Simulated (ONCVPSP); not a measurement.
# Ge: generating and testing an ONCV potential

Task: generate the file, and judge it by its errors in other configurations, its logarithmic derivatives, its ghosts and its cutoff.

Program: ONCVPSP 4.0.1.1 (patched build). Reference atom: PBE, scalar-relativistic, spherical and spin-unpolarised. All values are calculated.

**1. Settings**

Typed settings, in words:

| Property | Result |
| --- | --- |
| element | germanium (Ge, Z = 32) |
| type | optimised norm-conserving Vanderbilt (ONCV) |
| frozen core | [Ar] |
| valence charge | 14 |
| reference configuration | 3d10 4s2 4p2 |
| partial waves | 4s: rc 1.60 bohr, ncon 4, nbas 7, qcut 3.8 1/bohr, 2 projectors, debl 1.4 Ha; 4p: rc 2.15 bohr, ncon 3, nbas 7, qcut 4.3 1/bohr, 2 projectors, debl 3.9 Ha; 3d: rc 0.70 bohr, ncon 4, nbas 9, qcut 17.7 1/bohr, 2 projectors, debl 3 Ha |
| local potential | polynomial inside 0.60 bohr (lpopt 5, dvloc0 0 Ha) |
| core correction | polynomial model core, fcfact 0.45 |

An earlier all-electron run gives the scale for the radii.

All-electron outer shells of the reference configuration (PBE, scalar-relativistic, ld1.x):

```tsv
shell	level (eV)	outermost node (bohr)	outermost maximum (bohr)
3s	-168.49	0.26	0.54
3p	-115.62	0.23	0.54
3d	-29.31	–	0.50
4s	-11.73	0.77	1.75
4p	-3.90	0.82	2.22
```

**2. Generating the potential**

Ge.dat

```
# ATOM AND REFERENCE CONFIGURATION
# atsym  z   nc   nv     iexc    psfile
  Ge 32.00    5    3        4      upf
#
#   n    l    f
    1    0    2.00
    2    0    2.00
    2    1    6.00
    3    0    2.00
    3    1    6.00
    3    2   10.00
    4    0    2.00
    4    1    2.00
#
# PSEUDOPOTENTIAL AND OPTIMIZATION
# lmax
    2
#
#   l,   rc,      ep,       ncon, nbas, qcut
    0    1.60    0.00    4    7    3.80
    1    2.15    0.00    3    7    4.30
    2    0.70    0.00    4    9   17.70
#
# LOCAL POTENTIAL
# lloc, lpopt,  rc(5),   dvloc0
    4    5    0.60    0.00
#
# VANDERBILT-KLEINMAN-BYLANDER PROJECTORs
# l, nproj, debl
    0    2    1.40
    1    2    3.90
    2    2    3.00
#
# MODEL CORE CHARGE
# icmod, fcfact, rcfact
    1    0.45    0.00
#
# LOG DERIVATIVE ANALYSIS
# epsh1, epsh2, depsh
   -3.00    5.00    0.02
#
# OUTPUT GRID
# rlmax, drl
    6.00    0.01
#
# TEST CONFIGURATIONS
# ncnf
    4
# nvcnf
#   n    l    f
    3
    3    2   10.00
    4    0    2.00
    4    1    1.00
#
    3
    3    2   10.00
    4    0    2.00
    4    1    0.00
#
    3
    3    2   10.00
    4    0    1.00
    4    1    0.00
#
    3
    3    2    9.00
    4    0    2.00
    4    1    2.00
#
```

The run is started by

```console
$ oncvpsp.x < Ge.dat > Ge.out
```

Output in Ge.out (without the consistency checks and plot data):

```text
ONCVPSP  (Optimized Norm-Conservinng Vanderbilt PSeudopotential)
scalar-relativistic version 4.0.1.1, modified

#   n    l    f        energy (Ha)
    1    0    2.00    -4.0281571E+02
    2    0    2.00    -5.0412488E+01
    2    1    6.00    -4.4051811E+01
    3    0    2.00    -6.1919266E+00
    3    1    6.00    -4.2489733E+00
    3    2   10.00    -1.0771536E+00
    4    0    2.00    -4.3112376E-01
    4    1    2.00    -1.4315416E-01

Reference configufation results
  iterations    25
  all-electron total energy (Ha)   -2.09883316D+03

Begin loop to  construct optimized pseudo wave functions
and semi-local pseudopoentials for all angular momenta

   Wellstate for l =  0  n =  5
     eigenvalue =   0.9689
     asymptotic potential =   1.4689
     half-point radius =  3.2117

Calculating optimized projector #   1

 for l=   0

    Fraction of norm inside rc  0.277355
    Optimizing pswf for qcut=   3.81 a_B^-1,  ecut=   7.26 Ha
    Residual kinetic energy error=  2.98D-03 Ha

    Energy error per electron        Cutoff
         Ha          eV             Ha
         0.01000     0.27211        5.70
         0.00100     0.02721       11.53
         0.00010     0.00272       34.72
         0.00001     0.00027       43.64

Calculating optimized projector #   2

 for l=   0

    Fraction of norm inside rc  0.172457
    Optimizing pswf for qcut=   3.81 a_B^-1,  ecut=   7.26 Ha
    Residual kinetic energy error=  6.98D-03 Ha

    Energy error per electron        Cutoff
         Ha          eV             Ha
         0.01000     0.27211        6.87
         0.00100     0.02721       32.77
         0.00010     0.00272       64.23
         0.00001     0.00027       74.90

   Wellstate for l =  1  n =  7
     eigenvalue =   3.7568
     asymptotic potential =   4.2568
     half-point radius =  4.0862

Calculating optimized projector #   1

 for l=   1

    Fraction of norm inside rc  0.306443
    Optimizing pswf for qcut=   4.30 a_B^-1,  ecut=   9.26 Ha
    Residual kinetic energy error=  2.52D-05 Ha

    Energy error per electron        Cutoff
         Ha          eV             Ha
         0.01000     0.27211        1.80
         0.00100     0.02721        3.86
         0.00010     0.00272        7.76
         0.00001     0.00027       18.20

Calculating optimized projector #   2

 for l=   1

    Fraction of norm inside rc  0.126021
    Optimizing pswf for qcut=   4.30 a_B^-1,  ecut=   9.26 Ha
    Residual kinetic energy error=  4.80D-03 Ha

    Energy error per electron        Cutoff
         Ha          eV             Ha
         0.01000     0.27211        8.49
         0.00100     0.02721       14.28
         0.00010     0.00272       45.12
         0.00001     0.00027       71.69

   Wellstate for l =  2  n =  5
     eigenvalue =   1.9228
     asymptotic potential =   2.4228
     half-point radius =  3.3612

Calculating optimized projector #   1

 for l=   2

    Fraction of norm inside rc  0.557046
    Optimizing pswf for qcut=  17.70 a_B^-1,  ecut= 156.69 Ha
    Residual kinetic energy error=  7.29D-04 Ha

    Energy error per electron        Cutoff
         Ha          eV             Ha
         0.01000     0.27211      130.16
         0.00100     0.02721      152.72
         0.00010     0.00272      547.22
         0.00001     0.00027      666.70

Calculating optimized projector #   2

 for l=   2

    Fraction of norm inside rc  0.036458
    Optimizing pswf for qcut=  17.70 a_B^-1,  ecut= 156.69 Ha
    Residual kinetic energy error=  1.24D-04 Ha

    Energy error per electron        Cutoff
         Ha          eV             Ha
         0.01000     0.27211      107.96
         0.00100     0.02721      136.26
         0.00010     0.00272      159.15
         0.00001     0.00027      310.31

Construct Vanderbilt / Kleinmman-Bylander projectors

B matrix Hermiticity error, ll=   0
   1   2    9.2413E-05

  Orthonormal projector coefficients  1.6980E+01  2.2880E+00

B matrix Hermiticity error, ll=   1
   1   2    1.1997E-04

  Orthonormal projector coefficients  1.0062E+01  7.3392E-01

B matrix Hermiticity error, ll=   2
   1   2   -4.2000E-04

  Orthonormal projector coefficients -2.1286E+01 -7.1304E+00

Model core correction analysis
  based on d2Exc/dn_idn_j

d2excae - all-electron derivatives

   -3.327307D-02   -5.610237D-03   -2.348545D-03
   -5.828337D-03   -2.151003D-02   -1.089531D-02
   -2.579515D-03   -1.226790D-02   -6.558614D-03

d2excps - pseudofunction derivatives with no core correction

   -5.381513D-02   -5.989491D-03   -2.430094D-03
   -6.209518D-03   -2.281564D-02   -1.133297D-02
   -2.663365D-03   -1.272023D-02   -6.678404D-03

rms 2nd derivative error    6.866942E-03

Polynomial model core charge

d2excps - pseudofunction derivatives with core correction

   -3.988890D-02   -5.270468D-03   -2.167754D-03
   -5.488484D-03   -2.158520D-02   -1.084432D-02
   -2.398678D-03   -1.221706D-02   -6.470483D-03

rms 2nd derivative error    2.213196E-03

Pseudoatom total energy  -93.989354

Diagnostic tests using Vanderbilt-Kleinman-Bylander pseudopotentials
  1 or more projectors used as specified by nproj input data

   l    rcore       rmatch      e in        delta e   norm test  slope test

   0   1.6044450   1.6531594  -0.4311238  -0.0000017   1.0000351   1.0000044
   0   1.6044450   1.6531594   0.9688762   0.0000067   1.0001814   1.0001814

   1   2.1509281   2.2162349  -0.1431542   0.0000097   0.9999474   1.0378150
   1   2.1509281   2.2162349   3.7568458   0.0003105   1.0001083   1.0001083

   2   0.7027543   0.7240914  -1.0771536  -0.0000018   1.0002371   1.0002287
   2   0.7027543   0.7240914   1.9228464  -0.0000720   1.0005927   1.0005927

 Testing for bound ghosts
   n   l    E NL Schr. Eq   E Basis Diag.   E Cutoff

       0                      -11.819733     72.33  WARNING - GHOST(-)
   1   0       -0.431125       -0.420249     72.33

   2   1       -0.143144       -0.134296     47.71

   3   2       -1.077155       -1.038790    896.36

 Testing for highly-localized positive-energy ghosts
       l    <radius>/rc     E Basis Diag.   E Cutoff

       1        0.212001        0.060105     47.71  WARNING - GHOST(+)

Test configuration 0

   n   l     f        eae           eps        diff
   1   0  2.0000 -402.81570560
   2   0  2.0000  -50.41248757
   2   1  6.0000  -44.05181077
   3   0  2.0000   -6.19192659
   3   1  6.0000   -4.24897334
   3   2 10.0000   -1.07715362   -1.07715541   -1.79D-06
   4   0  2.0000   -0.43112376   -0.43112545   -1.69D-06
   4   1  2.0000   -0.14315416   -0.14314444    9.72D-06

    Total energies and differences
      AE_ref= -2.09883316D+03  AE_tst= -2.09883316D+03  dif=  0.00D+00
      PS_ref= -9.39893541D+01  PS_tst= -9.39893541D+01  dif= -2.84D-13
      PSP excitation error=  2.84D-13

Test configuration 1

psatom: WARNING lschvkbb convergence error n,l,iter=   2   1  44
ea(ii),et,emin,emax -3.559905E-01 -3.619988E-01 -3.619988E-01 -3.619988E-01
run_config: WARNING for fully non-local PS atom, stg. 1
 WARNING no output for configuration 2

Test configuration 2

psatom: WARNING lschvkbb convergence error n,l,iter=   2   1  24
ea(ii),et,emin,emax -3.570980E-01 -3.714539E-01 -3.714539E-01 -3.714539E-01
run_config: WARNING for fully non-local PS atom, stg. 1
 WARNING no output for configuration 3

Test configuration 3

psatom: WARNING lschvkbb convergence error n,l,iter=   2   1  15
ea(ii),et,emin,emax -3.255906E-01 -3.469913E-01 -3.469913E-01 -3.469913E-01
run_config: WARNING for fully non-local PS atom, stg. 1
 WARNING no output for configuration 4

Test configuration 4

psatom: WARNING lschvkbb convergence error n,l,iter=   2   1  26
ea(ii),et,emin,emax -2.794665E-01 -3.074132E-01 -3.074132E-01 -3.074132E-01
run_config: WARNING for fully non-local PS atom, stg. 1
 WARNING no output for configuration 5
```

Wall time 3.5 s (1 thread of Neoverse-V2, shared host).

Partial waves on a coarse radial grid (AE all-electron, PS pseudo):

```tsv
r (bohr)	4s AE	4s PS
0.108	0.1755	0.0109
0.215	0.0958	0.0269
0.322	-0.1905	0.0514
0.430	-0.3385	0.0859
0.538	-0.3169	0.1300
0.645	-0.1929	0.1831
0.752	-0.0258	0.2460
0.860	0.1481	0.3192
0.968	0.3068	0.4003
1.075	0.4402	0.4838
1.182	0.5473	0.5639
1.290	0.6298	0.6343
1.398	0.6889	0.6896
1.505	0.7276	0.7276
1.612	0.7497	0.7496
1.720	0.7581	0.7580
1.828	0.7551	0.7550
1.935	0.7431	0.7431
2.042	0.7243	0.7243
2.150	0.7000	0.6999
2.258	0.6717	0.6717
2.365	0.6410	0.6410
2.472	0.6087	0.6087
2.580	0.5752	0.5751
2.688	0.5414	0.5413
2.795	0.5081	0.5081
```

Densities times 4π (e/bohr³); a dash where the program caps the true core:

```tsv
r (bohr)	pseudo valence	true core	model core
0.108	5.206	–	43.75
0.322	86.11	128.5	40.54
0.538	48.81	52.46	29.25
0.752	17.81	17.49	14.43
0.968	6.949	4.461	4.435
1.182	3.104	1.069	1.069
1.398	1.659	0.2483	0.2483
1.612	1.042	0.05867	0.05867
1.828	0.7102	0.01381	0.01381
2.042	0.5031	0.00334	0.00334
2.258	0.3583	0.0008068	0.0008068
2.472	0.2567	0.0001997	0.0001997
2.688	0.1834	4.93e-05	4.93e-05
```

**3. Transferability, from the output's test configurations**

4 tests gave no usable energy difference (3d10 4s2 4p1; 3d10 4s2 4p0; 3d10 4s1 4p0; 3d9 4s2 4p2).

**4. Does it scatter like the atom?**

Taken from the files of the generation run. The phase is arctan(r·R′/R) of the radial function R, unwrapped, with energies in Ha. A pole is an energy at which the radial function vanishes at the test radius. The pseudo phase is shifted by a multiple of π to meet the all-electron one at the reference energy. Levels narrower than the energy grid can be missing from the poles. The last column is the largest difference on the grid between −0.5 and +0.5 Ha.

| channel | radius (bohr) | reference (Ha) | poles AE | poles PS | window around the reference with phases within 0.05 rad (Ha) | largest difference near zero (rad) |
| --- | --- | --- | --- | --- | --- | --- |
| s | 1.62 | -0.43 | 2.91 | 2.87 | below 4.4 | 0.000 |
| p | 2.18 | -0.14 | 1.27 | 0.04, 1.27 | below 0.0 | 3.139 |
| d | 0.71 | -1.08 | 4.61 | 4.61 | the whole range | 0.000 |

Phases (rad) along the scan:

```tsv
E (Ha)	p AE	p PS	s AE	s PS
-2.98	1.316	1.314	1.134	1.130
-2.54	1.283	1.281	1.055	1.052
-2.10	1.236	1.233	0.935	0.933
-1.66	1.160	1.157	0.734	0.732
-1.22	1.017	1.013	0.374	0.373
-0.78	0.666	0.661	-0.191	-0.191
-0.34	-0.303	-0.305	-0.725	-0.725
0.10	-1.099	-4.233	-1.048	-1.048
0.54	-1.378	-4.518	-1.230	-1.230
0.98	-1.510	-4.651	-1.342	-1.342
1.42	-1.599	-4.740	-1.419	-1.419
1.86	-1.679	-4.820	-1.475	-1.476
2.30	-1.775	-4.918	-1.520	-1.521
2.74	-1.942	-5.085	-1.558	-1.560
3.18	-2.408	-5.552	-1.591	-1.597
3.62	-3.696	-6.838	-1.623	-1.636
4.06	-4.286	-7.428	-1.656	-1.683
4.50	-4.469	-7.612	-1.691	-1.755
4.94	-4.557	-7.701	-1.732	-1.928
```

**5. Convergence and ghost test**

Read off the output, the cutoffs (Ha) at which the residual kinetic energy of the hardest occupied pseudo-wave falls to 1 and 0.1 mHa per electron: 153 Ha and 547 Ha.

The program's own ghost test: GHOST(-) flagged for s at -321.6 eV; GHOST(+) flagged for p at 1.64 eV.

Cutoff (Ha) at which the first wave of each channel reaches a given error (Ha per electron):

```tsv
error	s	p	d
1.0e-02	5.7	1.8	130.2
3.2e-03	7.2	2.4	140.9
1.0e-03	11.5	3.9	152.7
3.2e-04	19.7	6.4	230.7
1.0e-04	34.7	7.8	547.2
3.2e-05	39.9	9.3	619.7
1.0e-05	43.6	18.2	666.7
```

**6. Results**

| quantity | value |
| --- | --- |
| cutoffs for 1 and 0.1 mHa per electron, occupied waves | 153 Ha and 547 Ha |
| bound ghosts | s at -321.63 eV |
| GHOST(+) flags | p at 2 eV |
| configuration tests | no usable energy difference |
| largest phase difference near zero energy, channels read | 3.139 rad |
| rms error of d²Exc/dn², without and with the model core | 6.87 and 2.21 mHa |

In words: It has a bound ghost (s), a state that the atom doesn't have, and that rules the file out. Of the tests 4 gave no usable energy difference, which is a warning in itself. By its cutoff, 153 Ha for the looser tolerance, it is very hard. The tighter tolerance needs 547 Ha, and converged work needs a cutoff nearer that. At the looser tolerance the 3d wave is the slowest; 4s needs 12 Ha. Of the channels read, p scatters worst near zero energy, by up to 3.14 rad. A step near π is an extra or missing state, not a misfit of shape. The pseudo curves have a pole with no partner nearby in the atom's: p at 0.04 Ha. At positive energy that is a spurious or a displaced resonance. The program also flags highly localised states, GHOST(+) (p).
